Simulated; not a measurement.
# TiCl2: energy against volume, part 2 of 2

This session on TiCl2 sets out to follow the energy without spin against volume.

DFT r2SCAN+U, scalar-relativistic, plane waves, PAW. Earlier steps stand in the parts before.

**6. V/V0 = 1.04, start: no spin polarisation**

Contents of input.yaml:

```yaml
crystal:
  lattice:
    - [0.0, 3.2558421493, 3.2558421493]
    - [3.2558421493, 0.0, 3.2558421493]
    - [3.2558421493, 3.2558421493, 0.0]
  atoms:
    - { symbol: Ti, position: [0.0, 0.0, 0.0] }
    - { symbol: Cl, position: [0.25, 0.25, 0.25] }
    - { symbol: Cl, position: [0.75, 0.75, 0.75] }
basis:
  ecutwfc: 500
kpoints:
  mp_grid: { grid: [6, 6, 6] }
hamiltonian:
  xc: r2scan
  hubbard: { sites: [{ species: Ti, l: d, u_eff: 4.0 }] }
scf:
  occupations: { method: gaussian, width: 0.02 }
output:
  forces: true
  stress: true
  eigenvalues: true
  write_density: true
  write_potential: true
  elf: true
  volumetric_format: npy
```

Run with:

```console
$ dft run input.yaml --threads 1 --pin off --max-ram 2560MiB --backend cpu --events-out ev --progress --plain --runs-dir out
```

Output (excerpt; [...] marks lines left out):

```text
Warning: RAYON_NUM_THREADS=1 ignored (pool sized by the plan → 1); use --threads N
Ti: projections on atomic orbitals take those of the free atom [Ne] 3s2 3p6 3d2 4s2, of charge +0.00 (hamiltonian.pseudopotentials.projection_atoms); the dataset's partial waves leave at most 4.1e-7 of an orbital's norm unspanned inside its sphere
Cl: projections on atomic orbitals take those of the free atom [Ne] 3s2 3p5, of charge +0.00 (hamiltonian.pseudopotentials.projection_atoms); the dataset's partial waves leave at most 2.1e-7 of an orbital's norm unspanned inside its sphere
[...]
Pseudopotentials: kind: paw
Pseudopotential: Ti, paw, valence charge 12, recommended cutoff 500 eV (meta_gga), Ti.paw
Pseudopotential: Cl, paw, valence charge 7, recommended cutoff 500 eV (meta_gga), Cl.paw
Functional definition: r2SCAN
[...]
Crystal: 3 atoms, lattice volume = 69.027 Å³
[...]
SCF iter  25: F=-4671.664074 eV  HF=-4671.664074 eV  |F-HF|=1.44e-7  |Δ(HF+E_count)|=   1.94e-7  Δρ=1.65e-5  dr2=4.85e-8  dr2_τ=2.52e-8  ethr=3.85e-10  ⟨swp⟩=7.3  Hψ=1570  notcnv=0
[...]
SCF converged after 25 iterations
Free energy (F): -4671.664074 eV
[...]
E sigma→0 (E₀):  -4671.661495 eV
Entropy (-TS):   -0.005157 eV (-1.719 meV/atom)
Fermi energy:    6.910371 eV
[...]
--- Forces (eV/Å), atoms counted from 1 ---
  atom   1  Ti     0.00000000    -0.00000000     0.00000000
  atom   2  Cl     0.00000000     0.00000000     0.00000000
  atom   3  Cl     0.00000000     0.00000000    -0.00000000
[...]
--- Stress (GPa, compression-positive) ---
       -4.368037       0.000000      -0.000000
        0.000000      -4.368037       0.000000
       -0.000000      -0.000000      -4.368037
  P = ⅓ Tr σ = -4.3680 GPa (-43.680 kbar)
--- Band table (eV; the first three rows and the last of 16) ---
  k-point 0: bands = ["-53.6448", "-28.8433", "-28.8433", "-28.8433", "-10.8643", "-9.2996", "1.2377", "1.2377", "1.2377", "3.3122", "3.3122", "3.3122", "6.6292", "6.6292", "9.2151", "10.1244", "10.1244"]
[...]
Occupation matrices written to <dir>
```

Run time: 15 s. Hardware: 1 thread of Intel Xeon Platinum 8488C (Sapphire Rapids), shared host; peak memory 0.56 GiB.

The maps below are laid out on this run's own conventional cell (a, b, c = 6.512, 6.512, 6.512 Å).

Density in a lattice plane of the grid's cell (edges 6.51 and 6.51 Å, at 0.250 of the third edge), which holds Cl.

Values in e/Å³, 12 rows by 12 columns:
```
0.05 0.10 0.26 0.40 0.26 0.10 0.05 0.10 0.26 0.40 0.26 0.10
0.08 0.26 1.18 1.69 1.18 0.26 0.08 0.26 1.18 1.68 1.18 0.26
0.10 0.40 1.68 0.19 1.69 0.40 0.10 0.40 1.69 0.19 1.68 0.40
0.08 0.26 1.18 1.68 1.18 0.26 0.08 0.26 1.18 1.69 1.18 0.26
0.05 0.10 0.26 0.40 0.26 0.10 0.05 0.10 0.26 0.40 0.26 0.10
0.05 0.05 0.08 0.10 0.08 0.05 0.05 0.05 0.08 0.10 0.08 0.05
0.05 0.10 0.26 0.40 0.26 0.10 0.05 0.10 0.26 0.40 0.26 0.10
0.08 0.26 1.18 1.68 1.18 0.26 0.08 0.26 1.18 1.69 1.18 0.26
0.10 0.40 1.69 0.19 1.68 0.40 0.10 0.40 1.68 0.19 1.69 0.40
0.08 0.26 1.18 1.69 1.18 0.26 0.08 0.26 1.18 1.68 1.18 0.26
0.05 0.10 0.26 0.40 0.26 0.10 0.05 0.10 0.26 0.40 0.26 0.10
0.05 0.05 0.08 0.10 0.08 0.05 0.05 0.05 0.08 0.10 0.08 0.05
```
Columns run along the first of these edges and rows up along the second, over one cell in 12 and 12 even steps from the bottom left corner. Atoms in the plane (fractional): Cl at (0.25, 0.25), Cl at (0.75, 0.75), Cl at (0.25, 0.75), Cl at (0.75, 0.25).

ELF in the same plane.

Ten even steps from '0' (0.05) to '9' (0.86):
```
000134443100000134443100
003689998630003689998630
016999999961016999999961
028998689982028998689982
028996369982028996369982
028998689982028998689982
016999999961016999999961
003689998630003689998630
000134443100000134443100
000000000000000000000000
000134443100000134443100
003689998630003689998630
016999999961016999999961
028998689982028998689982
028996369982028996369982
028998689982028998689982
016999999961016999999961
003689998630003689998630
000134443100000134443100
000000000000000000000000
```
Columns run along the first of these edges and rows up along the second, over one cell in 24 and 20 even steps from the bottom left corner. Atoms in the plane (fractional): Cl at (0.25, 0.25), Cl at (0.75, 0.75), Cl at (0.25, 0.75), Cl at (0.75, 0.25).

Both are smooth fields of the valence electrons: close to the nuclei they are not physical.

Maxima of ELF outside the ion cores: 0.90 in the shell around Cl, 0.8 Å from Cl.

Read-out: -1557.2205 eV/atom at zero smearing, pressure -4.37 GPa and no gap on the mesh. The log warns that the count of filled bands differs between k-points.

**7. V/V0 = 1.1, start: no spin polarisation**

input.yaml, as its differences from that of step 6:

```diff
@@ -2,5 +2,5 @@
   lattice:
-    - [0.0, 3.2558421493, 3.2558421493]
-    - [3.2558421493, 0.0, 3.2558421493]
-    - [3.2558421493, 3.2558421493, 0.0]
+    - [0.0, 3.3172875829, 3.3172875829]
+    - [3.3172875829, 0.0, 3.3172875829]
+    - [3.3172875829, 3.3172875829, 0.0]
   atoms:
@@ -22,5 +22 @@
   eigenvalues: true
-  write_density: true
-  write_potential: true
-  elf: true
-  volumetric_format: npy
```

Run with:

```console
$ dft run input.yaml --threads 1 --pin off --max-ram 2560MiB --backend cpu --events-out ev --progress --plain --runs-dir out
```

Output (excerpt; [...] marks lines left out):

```text
Warning: RAYON_NUM_THREADS=1 ignored (pool sized by the plan → 1); use --threads N
Ti: projections on atomic orbitals take those of the free atom [Ne] 3s2 3p6 3d2 4s2, of charge +0.00 (hamiltonian.pseudopotentials.projection_atoms); the dataset's partial waves leave at most 4.1e-7 of an orbital's norm unspanned inside its sphere
Cl: projections on atomic orbitals take those of the free atom [Ne] 3s2 3p5, of charge +0.00 (hamiltonian.pseudopotentials.projection_atoms); the dataset's partial waves leave at most 2.1e-7 of an orbital's norm unspanned inside its sphere
[...]
[... 4 set-up lines as earlier in the session ...]
[...]
Crystal: 3 atoms, lattice volume = 73.009 Å³
[...]
SCF iter  26: F=-4671.533213 eV  HF=-4671.533212 eV  |F-HF|=4.61e-7  |Δ(HF+E_count)|=   3.04e-7  Δρ=2.60e-5  dr2=6.59e-8  dr2_τ=6.87e-8  ethr=3.85e-10  ⟨swp⟩=4.4  Hψ=1001  notcnv=0
[...]
SCF converged after 26 iterations
Free energy (F): -4671.533213 eV
[...]
E sigma→0 (E₀):  -4671.530254 eV
Entropy (-TS):   -0.005917 eV (-1.972 meV/atom)
Fermi energy:    6.211599 eV
[...]
--- Forces (eV/Å), atoms counted from 1 ---
  atom   1  Ti     0.00000000    -0.00000000     0.00000000
  atom   2  Cl     0.00000000     0.00000000     0.00000000
  atom   3  Cl    -0.00000000     0.00000000     0.00000000
[...]
--- Stress (GPa, compression-positive) ---
       -6.064652       0.000000      -0.000000
       -0.000000      -6.064652      -0.000000
        0.000000      -0.000000      -6.064652
  P = ⅓ Tr σ = -6.0647 GPa (-60.647 kbar)
--- Band table (eV; the first three rows and the last of 16) ---
  k-point 0: bands = ["-54.3652", "-29.5606", "-29.5606", "-29.5606", "-11.2227", "-9.8540", "0.8554", "0.8554", "0.8554", "2.7415", "2.7415", "2.7415", "5.9709", "5.9709", "8.3148", "9.3509", "9.3509"]
[...]
Occupation matrices written to <dir>
```

It took 15 s on 1 thread of Intel Xeon Platinum 8488C (Sapphire Rapids), shared host; peak memory 0.57 GiB.

Read-out: -1557.1768 eV/atom at zero smearing, pressure -6.06 GPa and no gap on the mesh. The log warns that the count of filled bands differs between k-points.

**8. V/V0 = 1.18, start: no spin polarisation**

input.yaml, as its differences from that of step 7:

```diff
@@ -2,5 +2,5 @@
   lattice:
-    - [0.0, 3.3172875829, 3.3172875829]
-    - [3.3172875829, 0.0, 3.3172875829]
-    - [3.3172875829, 3.3172875829, 0.0]
+    - [0.0, 3.3958322655, 3.3958322655]
+    - [3.3958322655, 0.0, 3.3958322655]
+    - [3.3958322655, 3.3958322655, 0.0]
   atoms:
```

Run with:

```console
$ dft run input.yaml --threads 1 --pin off --max-ram 2560MiB --backend cpu --events-out ev --progress --plain --runs-dir out
```

Output (excerpt; [...] marks lines left out):

```text
Warning: RAYON_NUM_THREADS=1 ignored (pool sized by the plan → 1); use --threads N
Ti: projections on atomic orbitals take those of the free atom [Ne] 3s2 3p6 3d2 4s2, of charge +0.00 (hamiltonian.pseudopotentials.projection_atoms); the dataset's partial waves leave at most 4.1e-7 of an orbital's norm unspanned inside its sphere
Cl: projections on atomic orbitals take those of the free atom [Ne] 3s2 3p5, of charge +0.00 (hamiltonian.pseudopotentials.projection_atoms); the dataset's partial waves leave at most 2.1e-7 of an orbital's norm unspanned inside its sphere
[...]
[... 4 set-up lines as earlier in the session ...]
[...]
Crystal: 3 atoms, lattice volume = 78.319 Å³
[...]
SCF iter  27: F=-4671.305508 eV  HF=-4671.305508 eV  |F-HF|=7.27e-7  |Δ(HF+E_count)|=   5.63e-7  Δρ=2.61e-5  dr2=8.82e-8  dr2_τ=9.38e-8  ethr=3.85e-10  ⟨swp⟩=4.6  Hψ=1062  notcnv=0
[...]
SCF converged after 27 iterations
Free energy (F): -4671.305508 eV
[...]
E sigma→0 (E₀):  -4671.301948 eV
Entropy (-TS):   -0.007120 eV (-2.373 meV/atom)
Fermi energy:    5.370343 eV
[...]
--- Forces (eV/Å), atoms counted from 1 ---
  atom   1  Ti     0.00000000    -0.00000000     0.00000000
  atom   2  Cl     0.00000000    -0.00000000     0.00000000
  atom   3  Cl     0.00000000    -0.00000000     0.00000000
[...]
--- Stress (GPa, compression-positive) ---
       -7.554359       0.000000      -0.000000
        0.000000      -7.554359      -0.000000
       -0.000000      -0.000000      -7.554359
  P = ⅓ Tr σ = -7.5544 GPa (-75.544 kbar)
--- Band table (eV; the first three rows and the last of 16) ---
  k-point 0: bands = ["-55.2304", "-30.4231", "-30.4231", "-30.4231", "-11.6482", "-10.4959", "0.4064", "0.4064", "0.4064", "2.0788", "2.0788", "2.0788", "5.1730", "5.1730", "7.2641", "8.4278", "8.4278"]
[...]
Occupation matrices written to <dir>
```

Run time: 17 s. Hardware: 1 thread of Intel Xeon Platinum 8488C (Sapphire Rapids), shared host; peak memory 0.58 GiB.

Read-out: -1557.1006 eV/atom at zero smearing, pressure -7.55 GPa and no gap on the mesh. The log warns that the count of filled bands differs between k-points.

**9. Summary: the volume**

The cell is scaled evenly at fixed fractional positions; V0 is the volume of the base cell. Start: no spin polarisation.

```
V/V0  energy above the lowest (meV/atom)  pressure (GPa)
0.80                                 109            13.0
0.86                                31.3             6.2
0.92                                0.96             1.4
0.96                                0.00            -1.0
1.00                                10.8            -2.9
1.04                                31.0            -4.4
1.10                                74.8            -6.1
1.18                                 151            -7.6
```

**10. Summary of results**

This closing draws on all 2 parts.

```
                                  quantity        value
lowest point, start “no spin polarisation”  V/V0 = 0.96
```

**Reading.** For the start “no spin polarisation” the lowest point lies at V/V0 = 0.96. The pressure passes through zero near V/V0 = 0.944, about 20.88 Å³/atom. The base cell is magnetic, so this curve without spin is not the ground state's.
